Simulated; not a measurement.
# Manganese, diamond: HSE06 at the PBE geometry

How do the levels change when part of the exchange is made exact, and what does it cost? Spin polarisation is left out, though the real metal is magnetic, so these are not its levels. The geometry was relaxed under PBE beforehand and is kept. Exact exchange is dear, so the k-mesh is coarse, and PBE is run on the same mesh for comparison.

Computed with an electronic-structure code (DFT, plane waves (420 eV) with PBE-made PAW files, scalar-relativistic; functionals as named at each step, unless a step says otherwise).

## Step 1: The structure to begin with

The structure is cubic, space group Fd-3m (No. 227). Conventional cell: a = 4.952 Å, b = 4.952 Å, c = 4.952 Å, α = 90.00°, β = 90.00°, γ = 90.00°. Mn (site symmetry -43m) is surrounded by 4 Mn at 2.14 Å.

Coordinates:

```
CELL_PARAMETERS angstrom
0.00000 2.47616 2.47616
2.47616 0.00000 2.47616
2.47616 2.47616 0.00000
ATOMIC_POSITIONS crystal
Mn 0.12500 0.12500 0.12500
Mn 0.87500 0.87500 0.87500
```

## Step 2: PBE, coarse mesh

The run with PBE.

Input file input.yaml:

```yaml
crystal:
  lattice:
    - [0.0, 2.4761568714, 2.4761568714]
    - [2.4761568714, 0.0, 2.4761568714]
    - [2.4761568714, 2.4761568714, 0.0]
  atoms:
    - { symbol: Mn, position: [0.125, 0.125, 0.125] }
    - { symbol: Mn, position: [0.875, 0.875, 0.875] }
hamiltonian:
  xc: pbe
  pseudopotentials:
    kind: paw
    paw:
      Mn: "pseudopotentials/Mn.paw"
basis:
  ecutwfc: 420
  fft_grid_basis: typed
kpoints:
  mp_grid: { grid: [6, 6, 6], shift: [0, 0, 0] }
magnetization:
  spin_polarized: false
scf:
  occupations: { method: fermi_dirac, width: 0.1 }
```

On the command line:

```console
$ dft run input.yaml --threads 4 --pin off --max-ram 8192MiB --backend cpu --events-out ev --progress --plain --runs-dir out
```

What it wrote, cut to the lines that bear on the results:

```text
Warning: RAYON_NUM_THREADS=4 ignored (pool sized by the plan → 4); use --threads N
[...]
Pseudopotentials: kind: paw
Pseudopotential: Mn, paw, valence charge 15, recommended cutoff 420 eV (normal), <dir>
Functional definition: PBE
[...]
Crystal: 2 atoms, lattice volume = 30.364 Å³
Basis set: ecut = 420 eV, 609 PW (Γ)
Bands: 19, of which v1, the nominal top of the filled ones, is band 15 counted from 1 (14 counted from 0)
Symmetry: 48 space group operations
Space group: Fd-3m (ITA 227), of the structure as read, at distance tolerance 3.1e-5 Å
k-points: 16 of 216
[...]
SCF iter   1: F=—  HF=-7794.867998 eV  |F-HF|=—  |Δ(HF+E_count)|=         —  Δρ=5.89e-3  dr2=5.33e-3  ethr=1.77e-3  ⟨swp⟩=3.1  Hψ=1139  notcnv=0
[...]
SCF iter   6: F=-7794.870383 eV  HF=-7794.870383 eV  |F-HF|=2.36e-8  |Δ(HF+E_count)|=   9.90e-7  Δρ=1.94e-5  dr2=7.06e-8  ethr=3.33e-10  ⟨swp⟩=1.9  Hψ=921  notcnv=0
[...]
SCF converged after 6 iterations
Free energy (F): -7794.870383 eV
[...]
E sigma→0 (E₀):  -7794.832321 eV
Entropy (-TS):   -0.076125 eV (-38.063 meV/atom)
Fermi energy:    12.988518 eV
[...]
```

It took 0.24 s on 4 threads of Arm Neoverse V1, shared host; peak memory 0.26 GiB.

## Step 3: HSE06 on the coarse mesh

The run with HSE06.

Changes to input.yaml since step 2:

```diff
@@ -9,3 +9,3 @@
 hamiltonian:
-  xc: pbe
+  xc: hse06
   pseudopotentials:
```

On the command line:

```console
$ dft run input.yaml --threads 4 --pin off --max-ram 8192MiB --backend cpu --events-out ev --progress --plain --runs-dir out
```

What it wrote, cut to the lines that bear on the results:

```text
Warning: RAYON_NUM_THREADS=4 ignored (pool sized by the plan → 4); use --threads N
[...]
Pseudopotentials: kind: paw
Pseudopotential: Mn, paw, valence charge 15, recommended cutoff 420 eV (normal), <dir>
Functional definition: HSE06
[...]
Crystal: 2 atoms, lattice volume = 30.364 Å³
Basis set: ecut = 420 eV, 609 PW (Γ)
Bands: 19, of which v1, the nominal top of the filled ones, is band 15 counted from 1 (14 counted from 0)
Symmetry: 48 space group operations
Space group: Fd-3m (ITA 227), of the structure as read, at distance tolerance 3.1e-5 Å
k-points: 16 of 216
[...]
SCF iter   1: F=—  HF=-7794.869216 eV  |F-HF|=—  |Δ(HF+E_count)|=         —  Δρ=6.00e-3  dr2=5.69e-3  ethr=1.77e-3  ⟨swp⟩=5.8  Hψ=1318  notcnv=0
[...]
Frozen-core exchange: fock
[...]
SCF 2 stopped early in 8 iterations: F = -7789.049241 eV  dr2 = 1.32e-5
hybrid outer 1: dexx = +4.149e-2 eV, tail = 2.82e-4 eV
[...]
Frozen-core exchange: fock
[...]
hybrid SCF converged: 2 outer / 13 inner (+9 warm-up), last move |dexx| = 5.11e-5 eV, tail = 8.29e-7 eV
Stability not checked: this state was not tested for a lower state beside it, because the functional holds exact exchange (a hybrid, or Hartree-Fock), whose exchange loop this test does not read (fock_operator; see scf.lower_state_search)
Free energy (F): -7789.047468 eV
Frozen-core exchange: fock
[...]
E sigma→0 (E₀):  -7789.030384 eV
Entropy (-TS):   -0.034169 eV (-17.085 meV/atom)
Fermi energy:    12.704737 eV
[...]
--- Band table (eV; the first three rows and the last of 16) ---
  k-point 0: bands = ["-71.8389", "-71.3064", "-39.0856", "-39.0856", "-39.0856", "-38.2943", "-38.2943", "-38.2943", "5.7791", "10.0326", "10.0326", "10.0334", "10.0334", "10.0334", "13.2276", "13.2276", "13.2276", "15.9150"]
[...]
  guard bands above this table: 1 of the run's 19 bands, where the rule asks 2: the bands that hold charge and the lowest empty level above them stay in the table. The solve was not asked for them (output.publish_guard_bands: true or output.eigenvalues: true publishes all)
```

It took 4.4 s on 4 threads of Arm Neoverse V1, shared host; peak memory 0.96 GiB.

## Step 4: Side by side

| functional | gap on the mesh | Fermi energy (eV) | SCF cycles | exchange loops | CPU time |
| --- | --- | --- | --- | --- | --- |
| PBE | none (levels filled in part) | 12.989 | 6 | - | 0.59 s |
| HSE06 | none (levels filled in part) | 12.705 | 22 | 2 | 14 s |

## Step 5: Summary of results

```
                         quantity                         value
                         PBE: gap  none (levels filled in part)
                       HSE06: gap  none (levels filled in part)
HSE06: SCF cycles, exchange loops                         22, 2
 HSE06: CPU time over that of PBE                            23
```

In words: Neither PBE nor HSE06 shows a clean gap on this mesh. The hybrid took 23 times as much CPU time as PBE on the same settings. HSE06 needed 2 outer loops of the exchange operator. The total energies in the logs cannot be compared from one functional to another.
